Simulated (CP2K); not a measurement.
# A workflow on C2H8SeSi (SMILES C[Se]C[SiH3]), part 2 of 2

CP2K 2026.2.

### 3 Vibrational wavenumbers at GFN2-xTB (run 2)

cp2k_ase.py reads:

```python
import numpy as np
from ase import Atoms
from ase.calculators.cp2k import CP2K
from ase.vibrations import Vibrations
from ase.thermochemistry import IdealGasThermo

atoms = Atoms(['C', 'Se', 'C', 'Si', 'H', 'H', 'H', 'H', 'H', 'H', 'H', 'H'],
              positions=[(5.048100, 9.400493, 5.723018),
                         (6.064636, 7.830022, 6.290264),
                         (5.264090, 6.557751, 5.032628),
                         (6.004302, 4.812062, 5.237578),
                         (5.369653, 10.239622, 6.333644),
                         (3.986634, 9.214182, 5.873497),
                         (5.254850, 9.601245, 4.673737),
                         (5.440645, 6.948428, 4.029850),
                         (4.189625, 6.558015, 5.220316),
                         (5.327400, 3.966530, 4.250395),
                         (5.739005, 4.334988, 6.594177),
                         (7.441761, 4.867364, 4.973688)])
atoms.set_cell([11.5, 14.3, 10.6])
atoms.center()
template = """
&FORCE_EVAL
  METHOD QS
  &DFT
    CHARGE 0
    MULTIPLICITY 1
    &QS
      METHOD XTB
      EPS_DEFAULT 1.0E-10
      &XTB
        GFN_TYPE TBLITE
        &TBLITE
          METHOD GFN2
        &END TBLITE
        CHECK_ATOMIC_CHARGES F
      &END XTB
    &END QS
    &POISSON
      PERIODIC NONE
      POISSON_SOLVER ANALYTIC
    &END POISSON
    &SCF
      SCF_GUESS ATOMIC
      EPS_SCF 1.0E-08
      MAX_SCF 150
      ADDED_MOS 4
      &DIAGONALIZATION
        ALGORITHM STANDARD
      &END DIAGONALIZATION
      &MIXING
        METHOD DIRECT_P_MIXING
        ALPHA 0.4
      &END MIXING
      &SMEAR ON
        METHOD FERMI_DIRAC
        ELECTRONIC_TEMPERATURE [K] 300
      &END SMEAR
    &END SCF
    &PRINT
      &MOMENTS
        PERIODIC F
        REFERENCE COM
        MAX_MOMENT 1
      &END MOMENTS
      &MULLIKEN OFF
      &END MULLIKEN
      &HIRSHFELD OFF
      &END HIRSHFELD
    &END PRINT
  &END DFT
  &SUBSYS
  &END SUBSYS
&END FORCE_EVAL
"""
calculator = CP2K(command="cp2k.psmp -s", label="mol", inp=template, basis_set=None, basis_set_file=None, potential_file=None, pseudo_potential=None, xc=None, cutoff=None, max_scf=None, charge=None, uks=False,
            force_eval_method=None, print_level="LOW", poisson_solver=None, stress_tensor=False)
atoms.calc = calculator
energy = atoms.get_potential_energy()
print(f"energy {energy:.6f} eV")
vib = Vibrations(atoms, delta=0.02)
vib.run()
vib.summary()
modes = vib.get_energies()[-30:]
thermo = IdealGasThermo(vib_energies=modes, potentialenergy=energy, atoms=atoms, geometry="nonlinear", symmetrynumber=1, spin=0, ignore_imag_modes=True)
thermo.get_gibbs_energy(temperature=500, pressure=101325.0)
```

Started as:

```
$ OMP_NUM_THREADS=1 python cp2k_ase.py
```

Output:

```text
energy -360.391517 eV
---------------------
  #    meV     cm^-1
---------------------
  0    1.4i     11.1i
  1    0.7i      6.0i
  2    0.0i      0.2i
  3    0.0       0.1
  4    0.0       0.2
  5    0.4       3.6
  6    6.4      51.6
  7   12.6     102.0
  8   14.8     119.6
  9   17.5     141.1
 10   24.3     195.8
 11   59.2     477.5
 12   62.3     502.1
 13   70.1     565.3
 14   77.2     622.6
 15   89.8     724.4
 16   92.5     745.8
 17   94.8     764.9
 18   95.8     772.4
 19   96.9     781.2
 20  107.5     866.6
 21  108.9     877.9
 22  127.0    1024.3
 23  138.8    1119.7
 24  159.1    1283.2
 25  175.8    1418.3
 26  177.9    1435.1
 27  178.0    1435.9
 28  279.2    2252.2
 29  282.6    2279.0
 30  282.9    2281.4
 31  366.6    2956.7
 32  367.0    2959.9
 33  371.5    2996.7
 34  372.4    3003.7
 35  375.9    3031.9
---------------------
Zero-point energy: 2.343 eV
Enthalpy components at T = 500.00 K:
===============================
Enthalpy components at T = 500.00 K:
===============================
E_pot               -360.392 eV
E_ZPE                  2.343 eV
Cv_trans (0->T)        0.065 eV
Cv_rot (0->T)          0.065 eV
Cv_vib (0->T)          0.358 eV
-------------------------------
U                   -357.561 eV
===============================
(C_v -> C_p)           0.043 eV
-------------------------------
H                   -357.518 eV
===============================

Entropy components at T = 500.00 K and P = 101325.0 Pa:
=================================================
{"":15s}{"S":13s}     {"T*S:13s}
S_trans (1 bar)    0.0018775 eV/K        0.939 eV
S_rot              0.0012411 eV/K        0.621 eV
S_elec             0.0000000 eV/K        0.000 eV
S_vib              0.0014431 eV/K        0.722 eV
S (1 bar -> P)    -0.0000011 eV/K       -0.001 eV
-------------------------------------------------
S                  0.0045605 eV/K        2.280 eV
=================================================

Free energy components at T = 500.00 K and P = 101325.0 Pa:
=======================
    H       -357.518 eV
 -T*S         -2.280 eV
-----------------------
    G       -359.799 eV
=======================
```

mol.out, shortened:

```text
CP2K| version string:                                       CP2K version 2026.2
[...]
 GLOBAL| Method name                                                        CP2K
[...]
 GLOBAL| Run type                                                   ENERGY_FORCE
[...]
 *** WARNING in qs_kind_types.F:2330 :: Information provided in the input ***
 *** file regarding BASIS for KIND <C> will be ignored!                   ***
 *** WARNING in qs_kind_types.F:2330 :: Information provided in the input ***
 *** file regarding BASIS for KIND <Se> will be ignored!                  ***
 *** WARNING in qs_kind_types.F:2330 :: Information provided in the input ***
 *** file regarding BASIS for KIND <Si> will be ignored!                  ***
 *** WARNING in qs_kind_types.F:2330 :: Information provided in the input ***
 *** file regarding BASIS for KIND <H> will be ignored!                   ***
[...]
                             - Atoms:                                         12
[...]
                             - Spherical basis functions:                     34
[...]
 Number of electrons:                                                         26
[...]
  *** SCF run converged in    20 steps ***
[...]
 ENERGY| Total FORCE_EVAL ( QS ) energy [hartree]            -13.244145133999766
[...]
 TB_DIPOLE| Moment [Debye]         -0.74624952      -1.19472396      -1.16405123
 TB_DIPOLE| Derivative [a.u.]       0.00000000       0.00000000       0.00000000
 ENERGY| Total FORCE_EVAL ( QS ) energy [hartree]            -13.243824714170994
[...]
  *** SCF run converged in    14 steps ***
[...]
  Fermi energy:                                                -0.23507768708738
[...]
```

It took 3.6 s on 1 thread of Arm Neoverse V2, shared host.

### 4 What came out

What follows sums up all 2 parts.

| quantity | value |
| --- | --- |
| run 1, GFN2-xTB: total energy at the end | -13.24415 Eh |
| run 1, GFN2-xTB: dipole moment (from atomic charges alone) | 1.83 D |
| run 2, GFN2-xTB: total energy | -13.24414 Eh |
| run 2, GFN2-xTB: lowest harmonic wavenumber | 52 cm⁻¹ |
| run 2, GFN2-xTB: highest harmonic wavenumber | 3032 cm⁻¹ |
| run 2, GFN2-xTB: zero-point energy | 226.1 kJ/mol |
| run 2, GFN2-xTB: ideal-gas entropy at 500 K (symmetry number 1 as used) | 105.2 cal/(mol K) |

In words: The dipole (run 1, GFN2-xTB) comes from point charges on the atoms alone, without atomic dipoles, so it is partial. The optimisation (run 1, GFN2-xTB) took 12 steps and changed the energy by -0.284 eV. All 30 modes (run 2, GFN2-xTB) are real, so the shape is a minimum at this level.
